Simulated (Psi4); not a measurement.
# TPSS/def2-SVP (core potential, sweep point 2) run of MoO3 (SMILES [O]=[Mo](=[O])=[O]), part 2 of 2

Psi4 1.11.

### Step 3. The doublet cation

File job.py:

```python
import psi4

psi4.set_memory('1600 MB')
psi4.set_num_threads(1)
psi4.set_output_file('psi4.out', False)

mol = psi4.geometry("""
1 2
O     -1.82925489    -0.28308097     2.38577923
Mo    -0.26097118    -0.63589284    -0.37851214
O      2.84781727    -1.14819759     0.16780768
O     -0.65233346     1.95322092    -2.21362518
units au
symmetry c1
""")

options = {'reference': 'uks', 'puream': True, 'scf_type': 'pk', 'dft_radial_points': 99, 'dft_spherical_points': 590, 'maxiter': 100}
psi4.set_options(options)

energy_value, wavefunction = psi4.energy('tpss/def2-SVP', molecule=mol, return_wfn=True)
print(f'total energy {energy_value:.8f} hartree = {energy_value * 27.211386:.5f} eV')
```

Launch:

```
python job.py
```

psi4.out:

```text
Psi4 1.11 release

   => Loading Basis Set <=

    Name: DEF2-SVP
    Role: ORBITAL
    Keyword: BASIS

    !!!  WARNING: ECP capability is in beta. Please check occupations closely.  !!!

         ---------------------------------------------------------
                                   SCF
                              UKS Reference
                        1 Threads,   1525 MiB Core
         ---------------------------------------------------------

  ==> Geometry <==

    Molecular point group: c1
    Full point group: C1

    Geometry (in Bohr), charge = 1, multiplicity = 2:

       Center              X                  Y                   Z               Mass
    ------------   -----------------  -----------------  -----------------  -----------------
         O           -1.694271898372     0.086436251869     2.602522620401    15.994914619570
         MO          -0.125988188372    -0.266375618131    -0.161768749599    97.905404820000
         O            2.982800261628    -0.778680368131     0.384551070401    15.994914619570
         O           -0.517350468372     2.322738141869    -1.996881789599    15.994914619570

  Running in c1 symmetry.

  Rotational constants: A =      0.23711  B =      0.23709  C =      0.13665 [cm^-1]
  Rotational constants: A =   7108.42779  B =   7107.84232  C =   4096.80052 [MHz]
  Nuclear repulsion =  141.662163929513753

  Charge       = 1
  Multiplicity = 2
  Electrons    = 37
  Nalpha       = 19
  Nbeta        = 18

  ==> Algorithm <==

  SCF Algorithm Type is PK.
  DIIS enabled.
  MOM disabled.
  Fractional occupation disabled.
  Guess Type is SAD.
  Energy threshold   = 1.00e-06
  Density threshold  = 1.00e-06
  Integral threshold = 1.00e-12

  ==> Primary Basis <==

  Basis Set: DEF2-SVP
    Blend: DEF2-SVP
    Number of shells: 29
    Number of basis functions: 73
    Number of Cartesian functions: 81
    Spherical Harmonics?: true
    Max angular momentum: 3

  Core potential: DEF2-SVP
    Number of shells: 4
    Number of ECP primitives: 14
    Number of ECP core electrons: 28
    Max angular momentum: 3

  ==> DFT Potential <==

   => LibXC <=

    Version 7.1.2

   => Composite Functional: TPSS <=

    TPSS Meta-GGA XC Functional

    Deriv               =              1
    GGA                 =           TRUE
    Meta                =           TRUE

    Exchange Hybrid     =          FALSE
    MP2 Hybrid          =          FALSE

   => Exchange Functionals <=

    1.0000   XC_MGGA_X_TPSS

   => Correlation Functionals <=

    1.0000   XC_MGGA_C_TPSS

   => LibXC Density Thresholds  <==

    XC_MGGA_C_TPSS:  1.00E-15
    XC_MGGA_X_TPSS:  1.00E-15

   => Molecular Quadrature <=

    Radial Scheme          =       TREUTLER
    Pruning Scheme         =           NONE
    Nuclear Scheme         =       TREUTLER

    Blocking Scheme        =         OCTREE
    BS radius alpha        =              1
    Pruning alpha          =              1
    Radial Points          =             99
    Spherical Points       =            590
    Total Points           =         225736
    Total Blocks           =           1731
    Max Points             =            256
    Max Functions          =             72
    Weights Tolerance      =       1.00E-15

  ==> Integral Setup <==

  Using in-core PK algorithm.
   Calculation information:
      Number of atoms:                   4
      Number of AO shells:              29
      Number of primitives:             55
      Number of atomic orbitals:        81
      Number of basis functions:        73

      Integral cutoff                 1.00e-12
      Number of threads:                 1

  Performing in-core PK
  Using 7298102 doubles for integral storage.
  We computed 89458 shell quartets total.
  Whereas there are 94830 unique shell quartets.

  ==> DiskJK: Disk-Based J/K Matrices <==

    J tasked:                  Yes
    K tasked:                   No
    wK tasked:                  No
    Memory [MiB]:              216
    Schwarz Cutoff:          1E-12

  Cached 50.0% of DFT collocation blocks in 0.486 [GiB].

  Minimum eigenvalue in the overlap matrix is 1.4694628744E-02.
  Reciprocal condition number of the overlap matrix is 3.7491124506E-03.
    Using symmetric orthogonalization.

  ==> Pre-Iterations <==

  SCF Guess: Superposition of Atomic Densities via on-the-fly atomic UHF (no occupation information).

   -------------------------
    Irrep   Nso     Nmo
   -------------------------
     A         73      73
   -------------------------
    Total      73      73
   -------------------------

  ==> Iterations <==

                        Total Energy        Delta E     RMS |[F,P]|

   @UKS iter SAD:  -292.95983253484269   -2.92960e+02   0.00000e+00
   @UKS iter   1:  -292.21404134201475    7.45791e-01   2.15776e-02 ADIIS/DIIS
   @UKS iter   2:  -277.58192831924845    1.46321e+01   6.13348e-02 ADIIS/DIIS
   @UKS iter   3:  -289.99657245944297   -1.24146e+01   3.63807e-02 ADIIS/DIIS
   @UKS iter   4:  -291.52892987626342   -1.53236e+00   2.84594e-02 ADIIS/DIIS
   @UKS iter   5:  -293.13691243074220   -1.60798e+00   1.04105e-02 ADIIS/DIIS
   @UKS iter   6:  -292.28431378682194    8.52599e-01   2.22012e-02 ADIIS/DIIS
   @UKS iter   7:  -293.30422152561806   -1.01991e+00   6.21377e-03 ADIIS/DIIS
   @UKS iter   8:  -293.39427584000890   -9.00543e-02   9.21509e-04 ADIIS/DIIS
   @UKS iter   9:  -293.39635470667054   -2.07887e-03   1.78053e-04 ADIIS/DIIS
   @UKS iter  10:  -293.39628867606280    6.60306e-05   3.05346e-04 ADIIS/DIIS
   @UKS iter  11:  -293.39637057471629   -8.18987e-05   2.50823e-04 ADIIS/DIIS
   @UKS iter  12:  -293.39645996089547   -8.93862e-05   1.72398e-04 ADIIS/DIIS
   @UKS iter  13:  -293.39651337087923   -5.34100e-05   1.05710e-04 ADIIS/DIIS
   @UKS iter  14:  -293.39653815174768   -2.47809e-05   2.27848e-05 DIIS
   @UKS iter  15:  -293.39653880921469   -6.57467e-07   1.58420e-05 DIIS
   @UKS iter  16:  -293.39653931536805   -5.06153e-07   6.67543e-06 DIIS
   @UKS iter  17:  -293.39653940451046   -8.91424e-08   3.41528e-06 DIIS
   @UKS iter  18:  -293.39653943576383   -3.12534e-08   2.00022e-07 DIIS
  Energy and wave function converged.

  ==> Post-Iterations <==

   Electrons on quadrature grid:
      Nalpha   =   19.0000001448 ; deviation = 1.448e-07
      Nbeta    =   18.0000000665 ; deviation = 6.646e-08
      Ntotal   =   37.0000002112 ; deviation = 2.112e-07

   @Spin Contamination Metric:   2.120439161E-02
   @S^2 Expected:                7.500000000E-01
   @S^2 Observed:                7.712043916E-01
   @S   Expected:                5.000000000E-01
   @S   Observed:                5.000000000E-01

    Orbital Energies [Eh]
    ---------------------

    Alpha Occupied:

       1A    -19.231691     2A    -19.231688     3A    -19.231617
       4A     -2.858268     5A     -1.898655     6A     -1.898654
       7A     -1.886029     8A     -1.160554     9A     -1.144963
      10A     -1.144914    11A     -0.692449    12A     -0.692416
      13A     -0.657579    14A     -0.657563    15A     -0.651777
      16A     -0.595530    17A     -0.588227    18A     -0.581010
      19A     -0.580994

    Alpha Virtual:

      20A     -0.443366    21A     -0.390395    22A     -0.390386
      23A     -0.285269    24A     -0.285265    25A     -0.248403
      26A     -0.149063    27A     -0.128150    28A     -0.128144
      29A     -0.057033    30A      0.020154    31A      0.059931
      32A      0.059931    33A      0.072748    34A      0.072749
      35A      0.075126    36A      0.145626    37A      0.145627
      38A      0.672281    39A      0.682980    40A      0.689677
      41A      0.689702    42A      0.727961    43A      0.727994
      44A      0.783825    45A      0.881089    46A      0.881136
      47A      0.949222    48A      0.980030    49A      0.983062
      50A      0.983064    51A      0.992205    52A      1.143749
      53A      1.143755    54A      1.170299    55A      1.170370
      56A      1.197825    57A      1.347003    58A      2.233504
      59A      2.241854    60A      2.241879    61A      2.277794
      62A      2.277833    63A      2.283303    64A      2.405260
      65A      2.405315    66A      2.419940    67A      2.486061
      68A      2.486121    69A      2.523428    70A      2.523483
      71A      2.543237    72A      3.016106    73A     39.120536

    Beta Occupied:

       1A    -19.221329     2A    -19.221326     3A    -19.221279
       4A     -2.862372     5A     -1.902682     6A     -1.902679
       7A     -1.890386     8A     -1.136915     9A     -1.122012
      10A     -1.122000    11A     -0.671961    12A     -0.671946
      13A     -0.651707    14A     -0.651702    15A     -0.647312
      16A     -0.578870    17A     -0.554690    18A     -0.554682

    Beta Virtual:

      19A     -0.537962    20A     -0.444600    21A     -0.385441
      22A     -0.385424    23A     -0.275320    24A     -0.275305
      25A     -0.247973    26A     -0.147870    27A     -0.126057
      28A     -0.126053    29A     -0.058144    30A      0.019001
      31A      0.060763    32A      0.060764    33A      0.074877
      34A      0.075741    35A      0.075744    36A      0.148209
      37A      0.148214    38A      0.690975    39A      0.700340
      40A      0.700350    41A      0.708962    42A      0.735754
      43A      0.735773    44A      0.789121    45A      0.907954
      46A      0.907956    47A      0.953010    48A      0.978088
      49A      0.982414    50A      0.982417    51A      0.992779
      52A      1.145453    53A      1.145459    54A      1.181126
      55A      1.181172    56A      1.203775    57A      1.353079
      58A      2.266043    59A      2.275377    60A      2.275381
      61A      2.308668    62A      2.308682    63A      2.315067
      64A      2.427737    65A      2.429385    66A      2.429395
      67A      2.499095    68A      2.499131    69A      2.540233
      70A      2.540266    71A      2.570766    72A      3.029343
      73A     39.118175

    Final Occupation by Irrep:
              A
    DOCC [    18 ]
    SOCC [     1 ]
    NA   [    19 ]
    NB   [    18 ]

  @UKS Final Energy:  -293.39653943576383

   => Energetics <=

    Nuclear Repulsion Energy =            141.6621639295137527
    One-Electron Energy =                -697.4477494485029183
    Two-Electron Energy =                 295.5723381455478602
    DFT Exchange-Correlation Energy =     -33.1832920623225718
    Empirical Dispersion Energy =           0.0000000000000000
    VV10 Nonlocal Energy =                  0.0000000000000000
    Total Energy =                       -293.3965394357638274

  UHF NO Occupations:
  HONO-2 :   17  A 1.9952127
  HONO-1 :   18  A 1.9951958
  HONO-0 :   19  A 1.0000000
  LUNO+0 :   20  A 0.0048042
  LUNO+1 :   21  A 0.0047873
  LUNO+2 :   22  A 0.0003450
  LUNO+3 :   23  A 0.0002171

Computation Completed

Properties will be evaluated at   0.000000,   0.000000,   0.000000 [a0]

Properties computed using the SCF density matrix

 Multipole Moments:

 ------------------------------------------------------------------------------------
     Multipole            Electronic (a.u.)      Nuclear  (a.u.)        Total (a.u.)
 ------------------------------------------------------------------------------------

 L = 1.  Multiply by 2.5417464519 to convert [e a0] to [Debye]
 Dipole X            :         -4.9685303            4.4055885           -0.5629418
 Dipole Y            :        -10.5056221            9.3146936           -1.1909285
 Dipole Z            :         -6.3796349            5.6567727           -0.7228622
 Magnitude           :                                                    1.5025791

 ------------------------------------------------------------------------------------

	total time  =         54 seconds =       0.90 minutes
```

On the terminal:

```text
total energy -293.39653944 hartree = -7983.72649 eV
```

It took 56 s on 1 thread of Intel Xeon Platinum 8259CL at 2.50GHz (Skylake/Cascade Lake), shared host; peak memory 0.77 GiB.

### Step 4. Outcome

The summary covers parts 1 to 2.

Level: TPSS/def2-SVP (core potential, sweep point 2).

| quantity | value |
| --- | --- |
| singlet MoO3: total energy | -293.80194 Eh |
| singlet MoO3: dipole moment | 4.85 D |
| singlet MoO3: HOMO energy | -7.43 eV |
| singlet MoO3: LUMO energy | -5.20 eV |
| singlet MoO3: HOMO–LUMO gap | 2.22 eV |
| doublet cation: total energy | -293.39654 Eh |
| doublet cation: HOMO energy (highest over α and β) | -15.09 eV |
| doublet cation: LUMO energy (lowest over α and β) | -14.64 eV |
| doublet cation: ⟨S²⟩ | 0.771 |
| vertical ionisation energy (to the doublet cation) | 11.032 eV |

In words: Removing an electron at fixed nuclei costs 11.03 eV (254 kcal/mol). The negative HOMO energy of the first species, 7.43 eV, lies 3.61 eV below that difference.
